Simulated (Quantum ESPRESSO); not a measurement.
HfGe:

```
CELL_PARAMETERS angstrom
3.93351 0.00000 0.00000
-1.96675 3.40652 0.00000
0.00000 0.00000 3.50962
ATOMIC_POSITIONS crystal
Hf 0.00000 0.00000 0.50000
Ge 0.33333 0.66667 0.50000
```

The cell was built by a generator and needn't be a form met in nature.

Base run:

```yaml
Program: Quantum ESPRESSO 7.5
Functional: PBE
Potentials_or_basis: SSSP 1.3 efficiency PBE
Cutoff: 816 eV
Density_cutoff: 5987 eV
k_mesh: 8 × 8 × 8
Occupations: fermi-dirac, width 0.05 eV
Spin: no spin polarisation
```

Its results: band gap on the k mesh none (metal or under the smearing width); pressure 37.5 GPa.

Problem. The run is repeated on the same cell with these changes: potentials or basis from SSSP 1.3 efficiency PBE to PseudoDojo 0.4 SR PBE stringent; cutoff from 816 eV to 1796 eV; density cutoff from 5987 eV to 7184 eV; k mesh from 8 × 8 × 8 to 2 × 2 × 2; valence electrons from 26 to 48. What comes out?

Solution. Band gap on the k mesh none (metal or under the smearing width); pressure 39.2 GPa.

Caveats: some runs use coarse meshes; the pressure on the cell as given is tens of GPa.

Not every run made on this cell is shown here.

Of two timed runs behind this (PBE single point; inputs of 2 atoms), the shorter took 23 s of wall time and the longer 34 s, on one thread of Intel Xeon Platinum 8259CL (Skylake/Cascade Lake) or Intel Xeon Platinum 8375C (Ice Lake). Launch command: `OMP_NUM_THREADS=1 pw.x -in pw.in > pw.out`. The hosts were shared, so the times are rough.
